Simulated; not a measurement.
**B: from a guess to a relaxed structure**

Where does this trial cell of B go when cell and atoms are let free?

Method: DFT PBE, scalar-relativistic, plane waves, PAW.

## 1. The structure to begin with

Symmetry: Pmmm, No. 47, orthorhombic system. The conventional cell has a = 1.699 Å, b = 1.977 Å, c = 2.411 Å, α = 90.00°, β = 90.00°, γ = 90.00°. B (site symmetry mmm) is surrounded by 2 B at 1.70 Å.

Structure file:

```xyz
1
Lattice="1.6987 0.0000 0.0000 0.0000 1.9768 0.0000 0.0000 0.0000 2.4110" Properties=species:S:1:pos:R:3 pbc="T T T"
B     0.0000    0.0000    1.2055
```

A structure generator made this guess: random cell by space group and Wyckoff sites (Pmmm, No. 47). Lengths come from tabulated atomic sizes and are only a guess.

## 2. A first look at the guess

The input, input.yaml:

```yaml
crystal:
  lattice:
    - [1.69867894, 0.0, 0.0]
    - [0.0, 1.97682483, 0.0]
    - [0.0, 0.0, 2.41103894]
  atoms:
    - { symbol: B, position: [0.0, 0.0, 0.5] }
basis:
  ecutwfc: 420
kpoints:
  mp_grid: { grid: [10, 8, 8] }
hamiltonian:
  xc: pbe
scf:
  occupations: { method: gaussian, width: 0.1 }
  lower_state_search: "off"
output:
  forces: true
  stress: true
  eigenvalues: true
```

On the command line:

```sh
> dft run input.yaml --threads 1 --pin off --max-ram 2560MiB --backend cpu --events-out ev --progress --plain --runs-dir out
```

The log of the run, shortened:

```text
[...]
SCF converged after 6 iterations
Free energy (F): -154.663688 eV
[...]
E sigma→0 (E₀):  -154.663233 eV
Entropy (-TS):   -0.000909 eV (-0.909 meV/atom)
Fermi energy:    8.685507 eV
[...]
--- Forces (eV/Å), atoms counted from 1 ---
  atom   1  B     -0.00000000     0.00000000     0.00000000
[...]
--- Stress (GPa, compression-positive) ---
      -38.046948      -0.000000       0.000000
       -0.000000      22.494732       0.000000
        0.000000       0.000000     -15.523371
  P = ⅓ Tr σ = -10.3585 GPa (-103.585 kbar)
--- Band table (eV; the first three rows and the last of 150) ---
  k-point 0: bands = ["-6.1774", "11.7626", "19.7979", "21.4152", "29.2740", "32.2550"]
[...]
```

Wall time 1.3 s (1 thread of Arm Neoverse N1, shared host); peak memory 0.24 GiB.

From the probe: pressure -10.4 GPa, largest force 0.00 eV/Å, gap on this mesh none (metal). A guess like this is first relaxed loosely on the coarse mesh.

## 3. Coarse relaxation

Edit input.yaml of step 2 so:

```diff
@@ -20 +20,6 @@
   eigenvalues: true
+relax:
+  adjacent_minimum: "off"
+  f_tol: 0.04
+  max_steps: 70
+  cell: { stress_tol: 0.4 }
```

On the command line:

```sh
> dft run input.yaml --threads 1 --pin off --max-ram 2560MiB --backend cpu --events-out ev --progress --plain --runs-dir out
```

The log of the run:

```text
Warning: RAYON_NUM_THREADS=1 ignored (pool sized by the plan → 1); use --threads N
Engine: dft, aarch64-unknown-linux-gnu
Pseudopotentials: kind: paw
Pseudopotential: B, paw, valence charge 3, recommended cutoff 420 eV (normal), B.paw
Functional definition: PBE
  parameter kappa = 0.804
  parameter beta = 0.06672455060314922
  exchange = pbe_x(kappa = kappa, mu = beta*pi^2/3)
  correlation = pbe_c(beta = beta)
Crystal: 1 atoms, lattice volume = 8.096 Å³
Basis set: ecut = 420 eV, 151 PW (Γ), exchange–correlation on 24×30×36 points (8 copies of the dense FFT grid, shifted against one another)
Bands: 6, of which v1, the nominal top of the filled ones, is band 2 counted from 1 (1 counted from 0)
Symmetry: 8 space group operations
Space group: Pmmm (ITA 47), of the structure as read, at distance tolerance 2.0e-5 Å
k-points: 150 of 640
Non-local potential: B, projectors of the file, l = 0: 2, l = 1: 2, l = 2: 1
PAW form: soft (Blöchl's): semilocal exchange-correlation on the pseudo side does not see the compensation charge
PAW one-centre angular grid: B, 110 points (default); XC on 64 Gauss nodes
Initial density: superposition of atomic densities (neutral atoms: chi_scale 0, normalization atom), corrected by the library's trained network
Initial wavefunctions: pseudopotential atomic-orbital guess
Functional: x = pbe(κ = 0.804, μ = 0.2195149727645171), c = pbe(β = 0.06672455060314922)
SCF iter   1: F=—  HF=-154.664415 eV  |F-HF|=—  |Δ(HF+E_count)|=         —  Δρ=6.69e-3  dr2=2.69e-3  ethr=1.77e-3  ⟨swp⟩=5.0  Hψ=7125  notcnv=0
preconditioner: auto → none  [insulator: Δε(μ)=0.147 eV  Ē_g=20.894 eV  σ=0.100 eV  W_gap=0.67  n_scr=0 (ndim 8)  ℏωp=22.6 eV  f_vac=0.000  D(μ)=0.17/eV (n_scr^D=0)  ε∞_Penn≈2.2]
SCF iter   2: F=—  HF=-154.663763 eV  |F-HF|=—  |Δ(HF+E_count)|=   6.51e-4  Δρ=2.85e-3  dr2=4.68e-4  ethr=8.96e-5  ⟨swp⟩=1.0  Hψ=2100  notcnv=0
SCF iter   3: F=—  HF=-154.663683 eV  |F-HF|=—  |Δ(HF+E_count)|=   8.03e-5  Δρ=2.50e-4  dr2=2.15e-6  ethr=1.56e-5  ⟨swp⟩=1.3  Hψ=878  notcnv=0
SCF iter   4: F=—  HF=-154.663688 eV  |F-HF|=—  |Δ(HF+E_count)|=   4.90e-6  Δρ=7.88e-5  dr2=1.62e-7  ethr=7.18e-8  ⟨swp⟩=1.6  Hψ=952  notcnv=0
iter 5 did not close the SCF: its close was put off for the readings that it lacked (scf_convergence_deferred on its scf_iter line)
SCF iter   5: F=-154.663688 eV  HF=-154.663688 eV  |F-HF|=3.43e-9  |Δ(HF+E_count)|=   1.49e-7  Δρ=1.16e-5  dr2=3.80e-9  ethr=5.38e-9  ⟨swp⟩=1.6  Hψ=944  notcnv=0
SCF iter   6: F=-154.663688 eV  HF=-154.663688 eV  |F-HF|=6.59e-11  |Δ(HF+E_count)|=   3.67e-9  Δρ=1.78e-6  dr2=1.99e-10  ethr=1.27e-10  ⟨swp⟩=2.2  Hψ=3064  notcnv=0
SCF 1 converged in 6 iterations: F = -154.663688 eV  dr2 = 1.99e-10
relax step   1: F+E_penalty+E_count = -154.66368794 eV  Δ(F+E_penalty+E_count) = +0.000e0 eV  max|allowed force component| = 0.000e0 eV/Å  Δτ_max = 0.0000 Å  P = -10.359 GPa  Ω = 8.096 Å³  (6 SCF iters, dr2 threshold 1.00e-7 eV, accepted)
Crystal: 1 atoms, lattice volume = 7.712 Å³
Basis set: ecut = 420 eV, 157 PW (Γ), exchange–correlation on 24×30×36 points (8 copies of the dense FFT grid, shifted against one another)
Initial density: handed on by an earlier stage of this run
Initial wavefunctions: those handed on with the density
iter 1 solved again at ethr=2.27e-4 eV; its pass at ethr=3.10e-3 eV (dr2=6.80e-3 eV) is discarded
SCF iter   1: F=—  HF=-154.746108 eV  |F-HF|=—  |Δ(HF+E_count)|=         —  Δρ=1.12e-2  dr2=7.04e-3  ethr=2.27e-4  ⟨swp⟩=1.0  Hψ=9465  notcnv=0
preconditioner: auto → none  [metal: Δε(μ)=0.094 eV  Ē_g=21.564 eV  σ=0.100 eV  W_gap=0.49  n_scr=0 (ndim 8)  ℏωp=23.2 eV  f_vac=0.000  D(μ)=0.31/eV (n_scr^D=0)]
SCF iter   2: F=—  HF=-154.743922 eV  |F-HF|=—  |Δ(HF+E_count)|=   2.19e-3  Δρ=4.26e-3  dr2=9.71e-4  ethr=2.27e-4  ⟨swp⟩=1.0  Hψ=901  notcnv=0
SCF iter   3: F=—  HF=-154.743616 eV  |F-HF|=—  |Δ(HF+E_count)|=   3.06e-4  Δρ=2.75e-4  dr2=1.95e-6  ethr=3.24e-5  ⟨swp⟩=1.1  Hψ=913  notcnv=0
SCF iter   4: F=—  HF=-154.743621 eV  |F-HF|=—  |Δ(HF+E_count)|=   5.39e-6  Δρ=2.56e-5  dr2=1.85e-8  ethr=3.33e-9  ⟨swp⟩=5.6  Hψ=4705  notcnv=0
SCF iter   5: F=-154.743621 eV  HF=-154.743621 eV  |F-HF|=2.39e-11  |Δ(HF+E_count)|=   1.51e-8  Δρ=1.09e-6  dr2=3.40e-11  ethr=6.15e-10  ⟨swp⟩=1.3  Hψ=2482  notcnv=0
SCF 2 converged in 5 iterations: F = -154.743621 eV  dr2 = 3.40e-11
relax step   2: F+E_penalty+E_count = -154.74362141 eV  Δ(F+E_penalty+E_count) = -7.993e-2 eV  max|allowed force component| = 0.000e0 eV/Å  Δτ_max = 0.0000 Å  P = -3.516 GPa  Ω = 7.712 Å³  energy of the carried Pulay correction = +8.061e-4 eV  (5 SCF iters, dr2 threshold 1.00e-7 eV, accepted)
Crystal: 1 atoms, lattice volume = 7.414 Å³
Basis set: ecut = 420 eV, 153 PW (Γ), exchange–correlation on 24×30×36 points (8 copies of the dense FFT grid, shifted against one another)
iter 1 solved again at ethr=1.05e-4 eV; its pass at ethr=3.10e-3 eV (dr2=3.14e-3 eV) is discarded
SCF iter   1: F=—  HF=-154.757655 eV  |F-HF|=—  |Δ(HF+E_count)|=         —  Δρ=7.57e-3  dr2=3.20e-3  ethr=1.05e-4  ⟨swp⟩=1.0  Hψ=9184  notcnv=0
preconditioner: auto → none  [metal: Δε(μ)=0.016 eV  Ē_g=22.099 eV  σ=0.100 eV  W_gap=0.09  n_scr=0 (ndim 8)  ℏωp=23.6 eV  f_vac=0.000  D(μ)=0.23/eV (n_scr^D=0)]
SCF iter   2: F=—  HF=-154.756749 eV  |F-HF|=—  |Δ(HF+E_count)|=   9.07e-4  Δρ=3.07e-3  dr2=4.90e-4  ethr=1.05e-4  ⟨swp⟩=1.0  Hψ=900  notcnv=0
SCF iter   3: F=—  HF=-154.756619 eV  |F-HF|=—  |Δ(HF+E_count)|=   1.29e-4  Δρ=2.41e-4  dr2=1.42e-6  ethr=1.63e-5  ⟨swp⟩=1.1  Hψ=917  notcnv=0
SCF iter   4: F=—  HF=-154.756624 eV  |F-HF|=—  |Δ(HF+E_count)|=   4.27e-6  Δρ=1.11e-5  dr2=3.46e-9  ethr=3.33e-9  ⟨swp⟩=5.1  Hψ=4614  notcnv=0
SCF iter   5: F=-154.756624 eV  HF=-154.756624 eV  |F-HF|=2.05e-12  |Δ(HF+E_count)|=  9.63e-10  Δρ=4.27e-7  dr2=3.79e-12  ethr=1.15e-10  ⟨swp⟩=1.8  Hψ=2480  notcnv=0
SCF 3 converged in 5 iterations: F = -154.756624 eV  dr2 = 3.79e-12
relax step   3: F+E_penalty+E_count = -154.75662361 eV  Δ(F+E_penalty+E_count) = -1.300e-2 eV  max|allowed force component| = 0.000e0 eV/Å  Δτ_max = 0.0000 Å  P = +1.816 GPa  Ω = 7.414 Å³  energy of the carried Pulay correction = +1.426e-3 eV  (5 SCF iters, dr2 threshold 1.00e-7 eV, accepted)
Crystal: 1 atoms, lattice volume = 7.521 Å³
iter 1 solved again at ethr=4.29e-6 eV; its pass at ethr=3.10e-3 eV (dr2=1.29e-4 eV) is discarded
SCF iter   1: F=—  HF=-154.756885 eV  |F-HF|=—  |Δ(HF+E_count)|=         —  Δρ=1.45e-3  dr2=1.30e-4  ethr=4.29e-6  ⟨swp⟩=1.8  Hψ=8776  notcnv=0
preconditioner: auto → none  [metal: Δε(μ)=0.093 eV  Ē_g=21.897 eV  σ=0.100 eV  W_gap=0.41  n_scr=0 (ndim 8)  ℏωp=23.5 eV  f_vac=0.000  D(μ)=0.29/eV (n_scr^D=0)]
SCF iter   2: F=—  HF=-154.756856 eV  |F-HF|=—  |Δ(HF+E_count)|=   2.84e-5  Δρ=6.10e-4  dr2=2.09e-5  ethr=4.29e-6  ⟨swp⟩=1.0  Hψ=900  notcnv=0
SCF iter   3: F=—  HF=-154.756857 eV  |F-HF|=—  |Δ(HF+E_count)|=   6.24e-7  Δρ=6.95e-5  dr2=1.50e-7  ethr=6.95e-7  ⟨swp⟩=1.3  Hψ=948  notcnv=0
SCF iter   4: F=-154.756857 eV  HF=-154.756857 eV  |F-HF|=1.08e-11  |Δ(HF+E_count)|=   6.30e-8  Δρ=1.40e-6  dr2=7.00e-11  ethr=3.33e-9  ⟨swp⟩=4.7  Hψ=4090  notcnv=0
SCF 4 converged in 4 iterations: F = -154.756857 eV  dr2 = 7.00e-11
relax step   4: F+E_penalty+E_count = -154.75685699 eV  Δ(F+E_penalty+E_count) = -2.334e-4 eV  max|allowed force component| = 0.000e0 eV/Å  Δτ_max = 0.0000 Å  P = -0.494 GPa  Ω = 7.521 Å³  energy of the carried Pulay correction = +1.228e-3 eV  (4 SCF iters, dr2 threshold 1.00e-7 eV, accepted)
Crystal: 1 atoms, lattice volume = 7.495 Å³
iter 1 solved again at ethr=2.41e-7 eV; its pass at ethr=3.10e-3 eV (dr2=7.24e-6 eV) is discarded
SCF iter   1: F=—  HF=-154.757056 eV  |F-HF|=—  |Δ(HF+E_count)|=         —  Δρ=3.81e-4  dr2=7.70e-6  ethr=2.41e-7  ⟨swp⟩=2.4  Hψ=8494  notcnv=0
preconditioner: auto → none  [insulator: Δε(μ)=0.153 eV  Ē_g=21.942 eV  σ=0.100 eV  W_gap=0.51  n_scr=0 (ndim 8)  ℏωp=23.5 eV  f_vac=0.000  D(μ)=0.26/eV (n_scr^D=0)  ε∞_Penn≈2.1]
SCF iter   2: F=—  HF=-154.757058 eV  |F-HF|=—  |Δ(HF+E_count)|=   2.41e-6  Δρ=1.72e-4  dr2=1.39e-6  ethr=2.41e-7  ⟨swp⟩=1.0  Hψ=900  notcnv=0
SCF iter   3: F=-154.757058 eV  HF=-154.757058 eV  |F-HF|=4.23e-9  |Δ(HF+E_count)|=   3.31e-8  Δρ=1.59e-5  dr2=7.93e-9  ethr=3.33e-9  ⟨swp⟩=3.0  Hψ=2716  notcnv=0
SCF 5 converged in 3 iterations: F = -154.757058 eV  dr2 = 7.93e-9
relax step   5: F+E_penalty+E_count = -154.75705808 eV  Δ(F+E_penalty+E_count) = -2.011e-4 eV  max|allowed force component| = 0.000e0 eV/Å  Δτ_max = 0.0000 Å  P = -0.005 GPa  Ω = 7.495 Å³  energy of the carried Pulay correction = +1.279e-3 eV  (3 SCF iters, dr2 threshold 1.00e-7 eV, accepted)
Basis set: ecut = 420 eV, 157 PW (Γ), exchange–correlation on 24×30×30 points (8 copies of the dense FFT grid, shifted against one another)
Initial wavefunctions: pseudopotential atomic-orbital guess (no wavefunctions were taken with the density)
iter 1 solved again at ethr=1.63e-7 eV; its pass at ethr=3.10e-3 eV (dr2=4.89e-6 eV) is discarded
SCF iter   1: F=—  HF=-154.756404 eV  |F-HF|=—  |Δ(HF+E_count)|=         —  Δρ=2.73e-4  dr2=5.46e-7  ethr=1.63e-7  ⟨swp⟩=2.0  Hψ=9361  notcnv=0
preconditioner: auto → none  [insulator: Δε(μ)=0.154 eV  Ē_g=21.943 eV  σ=0.100 eV  W_gap=0.52  n_scr=0 (ndim 8)  ℏωp=23.5 eV  f_vac=0.000  D(μ)=0.26/eV (n_scr^D=0)  ε∞_Penn≈2.1]
SCF iter   2: F=—  HF=-154.756409 eV  |F-HF|=—  |Δ(HF+E_count)|=   4.06e-6  Δρ=1.40e-4  dr2=1.44e-7  ethr=1.82e-8  ⟨swp⟩=1.9  Hψ=1087  notcnv=0
SCF iter   3: F=-154.756410 eV  HF=-154.756410 eV  |F-HF|=2.67e-11  |Δ(HF+E_count)|=   1.01e-6  Δρ=1.44e-6  dr2=4.70e-11  ethr=2.13e-11  ⟨swp⟩=2.9  Hψ=2901  notcnv=0
SCF 6 converged in 3 iterations: F = -154.756410 eV  dr2 = 4.70e-11
relax step   6: F+E_penalty+E_count = -154.75640951 eV  Δ(F+E_penalty+E_count) = +6.486e-4 eV  max|allowed force component| = 0.000e0 eV/Å  Δτ_max = 0.0000 Å  P = -0.118 GPa  Ω = 7.495 Å³  stress off target by 5.12e-1 GPa  SCF on the basis re-selected at this cell (its energy is not comparable with the rows above)  (3 SCF iters)
basis re-selected at this cell: Δ(F+E_penalty+E_count) = +6.486e-4 eV, ΔP = -0.112 GPa vs the last step (what re-selecting the basis moved, of the pressure what is left beyond the Pulay correction that the steps carried, after the strain that the cell walked since its last selection, with what the two solves' SCF thresholds leave and, on support functions, any second-order correction that the steps lacked; it is no measure of the basis error at this ecutwfc). The dense FFT grid was sized anew with the basis: this SCF ran on 12×15×15 points, the steps before it on 12×15×18, so part of this shift can come from that change (see relax.cell in the input reference). This SCF's stress stands 5.12e-1 GPa from its target on what of the cell is left free (relax.cell.stress_tol is 4.00e-1 GPa) and its largest allowed force component is 0.00e0 eV/Å (relax.f_tol is 4.00e-2 eV/Å): not within both, so this SCF does not close the relaxation
Crystal: 1 atoms, lattice volume = 7.480 Å³
iter 1 solved again at ethr=7.07e-8 eV; its pass at ethr=3.10e-3 eV (dr2=2.12e-6 eV) is discarded
SCF iter   1: F=—  HF=-154.756461 eV  |F-HF|=—  |Δ(HF+E_count)|=         —  Δρ=2.58e-4  dr2=2.34e-6  ethr=7.07e-8  ⟨swp⟩=2.2  Hψ=8476  notcnv=0
preconditioner: auto → none  [insulator: Δε(μ)=0.210 eV  Ē_g=21.966 eV  σ=0.100 eV  W_gap=0.58  n_scr=0 (ndim 8)  ℏωp=23.5 eV  f_vac=0.000  D(μ)=0.27/eV (n_scr^D=0)  ε∞_Penn≈2.1]
SCF iter   2: F=—  HF=-154.756462 eV  |F-HF|=—  |Δ(HF+E_count)|=   8.60e-7  Δρ=1.24e-4  dr2=5.30e-7  ethr=7.07e-8  ⟨swp⟩=1.0  Hψ=900  notcnv=0
SCF iter   3: F=-154.756462 eV  HF=-154.756462 eV  |F-HF|=3.99e-10  |Δ(HF+E_count)|=   6.99e-8  Δρ=4.32e-6  dr2=6.73e-10  ethr=3.33e-9  ⟨swp⟩=2.9  Hψ=2699  notcnv=0
SCF 7 converged in 3 iterations: F = -154.756462 eV  dr2 = 6.73e-10
relax step   7: F+E_penalty+E_count = -154.75646173 eV  Δ(F+E_penalty+E_count) = -5.221e-5 eV  max|allowed force component| = 0.000e0 eV/Å  Δτ_max = 0.0000 Å  P = +0.108 GPa  Ω = 7.480 Å³  energy of the carried Pulay correction = +2.818e-5 eV  (3 SCF iters, dr2 threshold 1.00e-7 eV, accepted)
Crystal: 1 atoms, lattice volume = 7.478 Å³
iter 1 solved again at ethr=2.66e-7 eV; its pass at ethr=3.10e-3 eV (dr2=7.99e-6 eV) is discarded
SCF iter   1: F=—  HF=-154.756477 eV  |F-HF|=—  |Δ(HF+E_count)|=         —  Δρ=4.18e-4  dr2=8.33e-6  ethr=2.66e-7  ⟨swp⟩=1.0  Hψ=8099  notcnv=0
preconditioner: auto → none  [insulator: Δε(μ)=0.242 eV  Ē_g=21.963 eV  σ=0.100 eV  W_gap=0.65  n_scr=0 (ndim 8)  ℏωp=23.5 eV  f_vac=0.000  D(μ)=0.29/eV (n_scr^D=0)  ε∞_Penn≈2.1]
SCF iter   2: F=—  HF=-154.756476 eV  |F-HF|=—  |Δ(HF+E_count)|=   1.65e-6  Δρ=1.67e-4  dr2=1.26e-6  ethr=2.66e-7  ⟨swp⟩=1.0  Hψ=900  notcnv=0
SCF iter   3: F=-154.756475 eV  HF=-154.756475 eV  |F-HF|=2.27e-10  |Δ(HF+E_count)|=   3.89e-7  Δρ=8.18e-6  dr2=2.90e-9  ethr=3.33e-9  ⟨swp⟩=2.9  Hψ=2701  notcnv=0
SCF 8 converged in 3 iterations: F = -154.756475 eV  dr2 = 2.90e-9
relax step   8: F+E_penalty+E_count = -154.75647511 eV  Δ(F+E_penalty+E_count) = -1.339e-5 eV  max|allowed force component| = 0.000e0 eV/Å  Δτ_max = 0.0000 Å  P = +0.024 GPa  Ω = 7.478 Å³  energy of the carried Pulay correction = +2.598e-5 eV  (3 SCF iters, dr2 threshold 1.00e-7 eV, accepted)
iter 1 solved again at ethr=1.36e-7 eV; its pass at ethr=3.10e-3 eV (dr2=4.08e-6 eV) is discarded
SCF iter   1: F=—  HF=-154.756450 eV  |F-HF|=—  |Δ(HF+E_count)|=         —  Δρ=1.55e-5  dr2=4.07e-9  ethr=1.36e-7  ⟨swp⟩=2.0  Hψ=9363  notcnv=0
preconditioner: auto → none  [insulator: Δε(μ)=0.240 eV  Ē_g=21.964 eV  σ=0.100 eV  W_gap=0.65  n_scr=0 (ndim 8)  ℏωp=23.5 eV  f_vac=0.000  D(μ)=0.29/eV (n_scr^D=0)  ε∞_Penn≈2.1]
SCF iter   2: F=—  HF=-154.756451 eV  |F-HF|=—  |Δ(HF+E_count)|=   9.68e-7  Δρ=7.90e-6  dr2=1.00e-9  ethr=1.36e-10  ⟨swp⟩=2.1  Hψ=1099  notcnv=0
SCF iter   3: F=-154.756451 eV  HF=-154.756451 eV  |F-HF|=1.05e-12  |Δ(HF+E_count)|=   2.88e-9  Δρ=2.81e-7  dr2=2.25e-12  ethr=2.13e-11  ⟨swp⟩=4.0  Hψ=2041  notcnv=0
SCF 9 converged in 3 iterations: F = -154.756451 eV  dr2 = 2.25e-12
relax step   9: F+E_penalty+E_count = -154.75645111 eV  Δ(F+E_penalty+E_count) = +2.401e-5 eV  max|allowed force component| = 0.000e0 eV/Å  Δτ_max = 0.0000 Å  P = +0.024 GPa  Ω = 7.478 Å³  stress off target by 2.24e-1 GPa  SCF on the basis re-selected at this cell (its energy is not comparable with the rows above)  (3 SCF iters)
basis re-selected at this cell: Δ(F+E_penalty+E_count) = +2.401e-5 eV, ΔP = +0.000 GPa vs the last step (what re-selecting the basis moved, of the pressure what is left beyond the Pulay correction that the steps carried, after the strain that the cell walked since its last selection, with what the two solves' SCF thresholds leave and, on support functions, any second-order correction that the steps lacked; it is no measure of the basis error at this ecutwfc). This SCF's stress stands 2.24e-1 GPa from its target on what of the cell is left free (relax.cell.stress_tol is 4.00e-1 GPa) and its largest allowed force component is 0.00e0 eV/Å (relax.f_tol is 4.00e-2 eV/Å): within both
SCF converged after 3 iterations
Free energy (F): -154.756451 eV
Harris-Foulkes:  -154.756451 eV  (|F-HF|=1.05e-12)
Internal energy: -154.754984 eV  (E = F + TS)
E sigma→0 (E₀):  -154.755718 eV
Entropy (-TS):   -0.001467 eV (-1.467 meV/atom)
Fermi energy:    9.704106 eV
--- Per-component energies (eV) ---
  E_band       = 9.686386
  E_kinetic    = 46.397531
  E_local      = -14.534365  (includes V_loc(G=0)·N_el)
  E_nonlocal   = 12.440567
  E_hartree    = 2.637306
  E_xc         = -31.448759
  E_vxc        = -37.255558  (∫ρ·V_xc dr)
  E_paw        = -78.551118  (= ΣΔE_a)
  E_vpaw       = -2.636396  (= ΣTr[D̂ρ^β])
  E_aug_tail   = -0.000003  (compensation charges beyond the density's cutoff)
  E_ewald      = -91.696144
  E_smearing   = -0.001467  (= −TS)
  E_closure    = 0.000000  (closes the sum)
  Σ components = -154.756451   (vs F -154.756451, Δ=0.00e0)
--- Forces (eV/Å), atoms counted from 1 ---
  atom   1  B     -0.00000000    -0.00000000     0.00000000
  max |Σ_I F_I| component: 6.16e-32 eV/Å
--- Stress (GPa, compression-positive) ---
        0.223984      -0.000000      -0.000000
       -0.000000      -0.057672       0.000000
       -0.000000       0.000000      -0.093981
  P = ⅓ Tr σ = 0.0241 GPa (0.241 kbar)
--- Band table (eV; the first three rows and the last of 150) ---
  k-point 0: bands = ["-5.7955", "15.3623", "18.2094", "25.8264", "30.3471", "32.5113"]
  k-point 1: bands = ["-5.3999", "12.6873", "18.4640", "29.0224", "30.7613", "32.6805"]
  k-point 2: bands = ["-4.2158", "8.2453", "19.1369", "31.5921", "33.1115", "34.7782"]
  k-point 149: bands = ["8.5671", "14.2252", "15.6312", "24.3602", "25.1788", "25.3788"]
--- Relaxed structure (7 steps of the walk, 7 accepted, 2 SCFs on fresh bases) ---
  F+E_penalty+E_count = -154.75645111 eV   max|allowed force component| = 0.000e0 eV/Å   (the final SCF, on the basis selected at the relaxed cell)
  cell:  # Å, volume = 7.4785 Å³
    - [1.641781542180698, -5.865338089186119e-33, 1.303408464263582e-32]
    - [-6.825743051272464e-33, 2.0644848812277004, -4.447404111446566e-18]
    - [1.850007372237802e-32, -5.424286629692812e-18, 2.2064088963954145]
  atoms:
    - { symbol: B, position: [-6.842277657836021e-49, -1.925929944387236e-34, 0.5] }
```

It took 12 s on 1 thread of Arm Neoverse N1, shared host; peak memory 0.25 GiB.

Relaxation path:

| step | energy from step 1 (eV/cell) | largest force component (eV/Å) | pressure (GPa) | volume (Å³) |
| --- | --- | --- | --- | --- |
| 1 | 0.0000 | 0.0000 | -10.36 | 8.10 |
| 2 | -0.0799 | 0.0000 | -3.52 | 7.71 |
| 3 | -0.0929 | 0.0000 | 1.82 | 7.41 |
| 4 | -0.0932 | 0.0000 | -0.49 | 7.52 |
| 5 | -0.0934 | 0.0000 | -0.01 | 7.50 |
| 6 | -0.0927 | 0.0000 | -0.12 | 7.50 |
| 7 | -0.0928 | 0.0000 | 0.11 | 7.48 |
| 8 | -0.0928 | 0.0000 | 0.02 | 7.48 |
| 9 | -0.0928 | 0.0000 | 0.02 | 7.48 |

Step 1 is the start. Steps 6, 9 each repeat the geometry before them on a plane-wave basis chosen anew, so the energy can jump there without any move.

|  | before | after | change |
| --- | --- | --- | --- |
| a (Å) | 1.699 | 1.642 | -3.3 % |
| b (Å) | 1.977 | 2.064 | +4.4 % |
| c (Å) | 2.411 | 2.206 | -8.5 % |
| volume (Å³/atom) | 8.10 | 7.48 | -7.6 % |
| shortest distance (Å) | 1.699 | 1.642 | -3.3 % |
| space group (0.01 Å) | Pmmm | Pmmm | same |

Forces and stress were held to the start's 8 operations: a distortion of lower symmetry was not tested.

(Continued in part 2 of 3.)
